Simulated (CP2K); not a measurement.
# InCl2F (SMILES [F][In]([Cl])[Cl]): revPBE-D3(BJ)/TZV2P-MOLOPT-PBE-GTH (core potential)

Aim: the vertical ionisation energy of InCl2F at revPBE-D3(BJ)/TZV2P-MOLOPT-PBE-GTH (core potential), from 2 runs. 

Program for the calculation: CP2K 2026.2.

1 further run of the same task is left out (set aside as unsound or not needed).

## 1. The structure to begin with

InCl2F has 4 atoms, charge 0, and is taken as a singlet. SMILES: `[F][In]([Cl])[Cl]`. Geometry: relaxed at PBE0-D4/def2-TZVP.

Bond lengths: F1–In2 1.926 Å, In2–Cl3 2.285 Å, In2–Cl4 2.285 Å. Angles: F1–In2–Cl3 117.6°, F1–In2–Cl4 117.6°, Cl3–In2–Cl4 124.8°.

## 2. The energy at revPBE-D3(BJ)/TZV2P-MOLOPT-PBE-GTH (core potential)

gas.inp

```
&force_eval
  method QS
  &dft
    basis_set_file_name BASIS_MOLOPT_UZH
    potential_file_name POTENTIAL_UZH
    charge 0
    multiplicity 1
    # Quickstep
    &qs
      method GPW
      eps_default 1.0E-10
    &end qs
    &mgrid
      cutoff 400
      rel_cutoff 50
      ngrids 4
    &end mgrid
    &poisson
      periodic NONE
      poisson_solver MULTIPOLE
    &end poisson
    &scf
      scf_guess ATOMIC
      eps_scf 1.0E-06
      max_scf 100
      added_mos 5
      &diagonalization
        algorithm STANDARD
      &end diagonalization
      &mixing
        method PULAY_MIXING
        alpha 0.3
        nbuffer 4
      &end mixing
    &end scf
    # exchange and correlation
    &xc
      &xc_functional
        &pbe
          parametrization REVPBE
        &end pbe
      &end xc_functional
      &vdw_potential
        potential_type PAIR_POTENTIAL
        &pair_potential
          type DFTD3(BJ)
          parameter_file_name dftd3.dat
          reference_functional revPBE
          r_cutoff 15
        &end pair_potential
      &end vdw_potential
    &end xc
    # extra output
    &print
      &moments
        periodic F
        reference COM
        max_moment 1
      &end moments
      &mo ON
        energies T
        occupation_numbers T
        ndigits 6
        &each
          qs_scf 0
        &end each
        add_last NUMERIC
      &end mo
      &hirshfeld OFF
      &end hirshfeld
    &end print
  &end dft
  &subsys
    &cell
      abc [angstrom] 9.6 9.9 10.2
      periodic NONE
    &end cell
    &coord
      F      5.128150     6.412700     6.708950
      In     4.916350     5.429800     5.065650
      Cl     6.097450     3.487300     4.834250
      Cl     3.502550     6.292300     3.491050
    &end coord
    &kind F
      basis_set TZV2P-MOLOPT-PBE-GTH-q7
      potential GTH-PBE-q7
    &end kind
    &kind In
      basis_set TZV2P-MOLOPT-PBE-GTH-q13
      potential GTH-PBE-q13
    &end kind
    &kind Cl
      basis_set TZV2P-MOLOPT-PBE-GTH-q7
      potential GTH-PBE-q7
    &end kind
  &end subsys
&end force_eval

&global
  project_name gas
  run_type ENERGY
  print_level MEDIUM
&end global
```

On the command line:

```sh
$ OMP_NUM_THREADS=1 cp2k.psmp gas.inp > gas.out
```

The log of the run:

```text
CP2K| version string:                                       CP2K version 2026.2
[...]
 GLOBAL| Method name                                                        CP2K
[...]
 GLOBAL| Run type                                                         ENERGY
[...]
 DFT| Spin restricted Kohn-Sham (RKS) calculation                            RKS
 DFT| Multiplicity                                                             1
[...]
 DFT| Charge                                                                   0
[...]
 FUNCTIONAL| PBE:
[...]
 QS| Method:                                                                 GPW
[...]
 QS| Density cutoff [a.u.]:                                                200.0
[...]
 QS| Relative density cutoff [a.u.]:                                        25.0
[...]
                             - Atoms:                                          4
[...]
                             - Spherical basis functions:                    128
[...]
 Number of electrons:                                                         34
[...]
     1 NoMix/Diag. 0.30E+00    1.2     1.58396684      -110.5726762852 -1.11E+02
[...]
    24 Pulay/Diag. 0.30E+00    1.3     0.00000045      -110.6804396607  1.03E-06
  *** SCF run converged in    24 steps ***
[...]
  Overlap energy of the core charge distribution:               0.00000000972497
  Self energy of the core charge distribution:               -221.71889210841601
  Core Hamiltonian energy:                                     61.88985226384553
  Hartree energy:                                              67.18505637030286
  Exchange-correlation energy:                                -18.02968521676087
  Dispersion energy:                                           -0.00677097944499
  Total energy:                                              -110.68043966074850
[...]
                     Mulliken Population Analysis
 #  Atom  Element  Kind  Atomic population                           Net charge
       1     F        1          7.496193                             -0.496193
       2     In       2         11.802089                              1.197911
       3     Cl       3          7.350590                             -0.350590
       4     Cl       3          7.351128                             -0.351128
 # Total charge                             34.000000                  0.000000
[...]
  Dipole moment [Debye]
    X= -0.9344319E-01 Y= -0.4789074E+00 Z= -0.8047262E+00  Total=      0.9410995
 ENERGY| Total FORCE_EVAL ( QS ) energy [hartree]           -110.680439660748505
[...]
```

It took 31 s on 1 thread of Arm Neoverse V1, shared host; peak memory 1 GiB.

## 3. The doublet cation, same level

molecule.xyz

```xyz
4

F      0.230900     0.992100     1.678900
In     0.019100     0.009200     0.035600
Cl     1.200200    -1.933300    -0.195800
Cl    -1.394700     0.871700    -1.539000
```

molecule.inp

```
&GLOBAL
  PROJECT molecule
  RUN_TYPE ENERGY
  PRINT_LEVEL MEDIUM
&END GLOBAL
&FORCE_EVAL
  METHOD QUICKSTEP
  &DFT
    BASIS_SET_FILE_NAME BASIS_MOLOPT_UZH
    POTENTIAL_FILE_NAME POTENTIAL_UZH
    CHARGE 1
    MULTIPLICITY 2
    UKS T
    # Quickstep
    &QS
      METHOD GPW
      EPS_DEFAULT 1.0E-10
    &END QS
    &MGRID
      CUTOFF 400
      REL_CUTOFF 50
      NGRIDS 4
    &END MGRID
    # isolated system
    &POISSON
      PERIODIC NONE
      POISSON_SOLVER MULTIPOLE
    &END POISSON
    &SCF
      SCF_GUESS ATOMIC
      EPS_SCF 1.0E-05
      MAX_SCF 40
      &OT ON
        MINIMIZER DIIS
        PRECONDITIONER FULL_ALL
      &END OT
      &OUTER_SCF
        EPS_SCF 1.0E-05
        MAX_SCF 2
      &END OUTER_SCF
    &END SCF
    &XC
      &XC_FUNCTIONAL
        &PBE
          PARAMETRIZATION REVPBE
        &END PBE
      &END XC_FUNCTIONAL
      &VDW_POTENTIAL
        POTENTIAL_TYPE PAIR_POTENTIAL
        &PAIR_POTENTIAL
          TYPE DFTD3(BJ)
          PARAMETER_FILE_NAME dftd3.dat
          REFERENCE_FUNCTIONAL revPBE
          R_CUTOFF 15
        &END PAIR_POTENTIAL
      &END VDW_POTENTIAL
    &END XC
    &PRINT
      &MOMENTS
        PERIODIC F
        REFERENCE COM
        MAX_MOMENT 1
      &END MOMENTS
      &MO_CUBES
        NLUMO 2
        NHOMO -1
        WRITE_CUBE F
      &END MO_CUBES
      &HIRSHFELD OFF
      &END HIRSHFELD
    &END PRINT
  &END DFT
  # structure
  &SUBSYS
    # box in angstrom
    &CELL
      ABC [angstrom] 9.6 9.9 10.2
      PERIODIC NONE
    &END CELL
    &TOPOLOGY
      COORD_FILE_NAME molecule.xyz
      COORD_FILE_FORMAT XYZ
      &CENTER_COORDINATES
      &END CENTER_COORDINATES
    &END TOPOLOGY
    &KIND F
      BASIS_SET TZV2P-MOLOPT-PBE-GTH-q7
      POTENTIAL GTH-PBE-q7
    &END KIND
    &KIND In
      BASIS_SET TZV2P-MOLOPT-PBE-GTH-q13
      POTENTIAL GTH-PBE-q13
    &END KIND
    &KIND Cl
      BASIS_SET TZV2P-MOLOPT-PBE-GTH-q7
      POTENTIAL GTH-PBE-q7
    &END KIND
  &END SUBSYS
&END FORCE_EVAL
```

On the command line:

```sh
$ OMP_NUM_THREADS=1 cp2k.psmp -i molecule.inp > molecule.out 2>&1
```

The log of the run:

```text
CP2K| version string:                                       CP2K version 2026.2
[...]
 GLOBAL| Method name                                                        CP2K
[...]
 GLOBAL| Run type                                                         ENERGY
[...]
 DFT| Spin unrestricted (spin-polarized) Kohn-Sham calculation               UKS
 DFT| Multiplicity                                                             2
[...]
 DFT| Charge                                                                   1
[...]
 FUNCTIONAL| PBE:
[...]
 QS| Method:                                                                 GPW
[...]
 QS| Density cutoff [a.u.]:                                                200.0
[...]
 QS| Relative density cutoff [a.u.]:                                        25.0
[...]
                             - Atoms:                                          4
[...]
                             - Spherical basis functions:                    128
[...]
 Number of electrons:                                                         17
[...]
     1 OT DIIS     0.15E+00    2.0     0.07312563      -108.3168073884 -1.08E+02
[...]
    17 OT DIIS     0.15E+00    2.1     0.00000968      -110.2698030468 -1.41E-06
  *** SCF run converged in    17 steps ***
[...]
  Overlap energy of the core charge distribution:               0.00000000972497
  Self energy of the core charge distribution:               -221.71889210841601
  Core Hamiltonian energy:                                     61.59106266395096
  Hartree energy:                                              67.56465447860298
  Exchange-correlation energy:                                -17.69985711125240
  Dispersion energy:                                           -0.00677097944499
  Total energy:                                              -110.26980304683450
[...]
                     Mulliken Population Analysis
 #  Atom  Element  Kind  Atomic population (alpha,beta) Net charge  Spin moment
       1     F        1         3.754645     3.627530    -0.382175     0.127115
       2     In       2         5.806789     5.830014     1.363197    -0.023225
       3     Cl       3         3.719768     3.270190     0.010042     0.449578
       4     Cl       3         3.718799     3.272266     0.008936     0.446533
 # Total charge and spin       17.000000    16.000000     1.000000     1.000000
[...]
  Dipole moment [Debye]
    X= -0.2893366E+00 Y= -0.1440758E+01 Z= -0.2382634E+01  Total=      2.7993647
[...]
 HOMO - LUMO gap [eV] :    0.018784
 ENERGY| Total FORCE_EVAL ( QS ) energy [hartree]           -110.269803046834497
[...]
```

Run time: 3.5 min. Hardware: 1 thread of Arm Neoverse V1, shared host; peak memory 0.97 GiB.

## 4. Summary of results

Level: revPBE-D3(BJ)/TZV2P-MOLOPT-PBE-GTH (core potential).

| quantity | value |
| --- | --- |
| singlet InCl2F: total energy | -110.68044 Eh |
| singlet InCl2F: dipole moment | 0.94 D |
| singlet InCl2F: HOMO energy | -8.13 eV |
| singlet InCl2F: LUMO energy | -3.76 eV |
| singlet InCl2F: HOMO–LUMO gap | 4.37 eV |
| singlet InCl2F: dispersion energy | -17.78 kJ/mol |
| doublet cation: total energy | -110.26980 Eh |
| doublet cation: HOMO energy (highest over α and β) | -14.16 eV |
| doublet cation: LUMO energy (lowest over α and β) | -14.14 eV |
| doublet cation: dispersion energy | -17.78 kJ/mol |
| doublet cation: ⟨S²⟩ | 0.753 |
| vertical ionisation energy (to the doublet cation) | 11.174 eV |

In words: Removing an electron at fixed nuclei costs 11.17 eV (1078 kJ/mol). The negative HOMO energy of the first species, 8.13 eV, lies 3.04 eV below that difference.
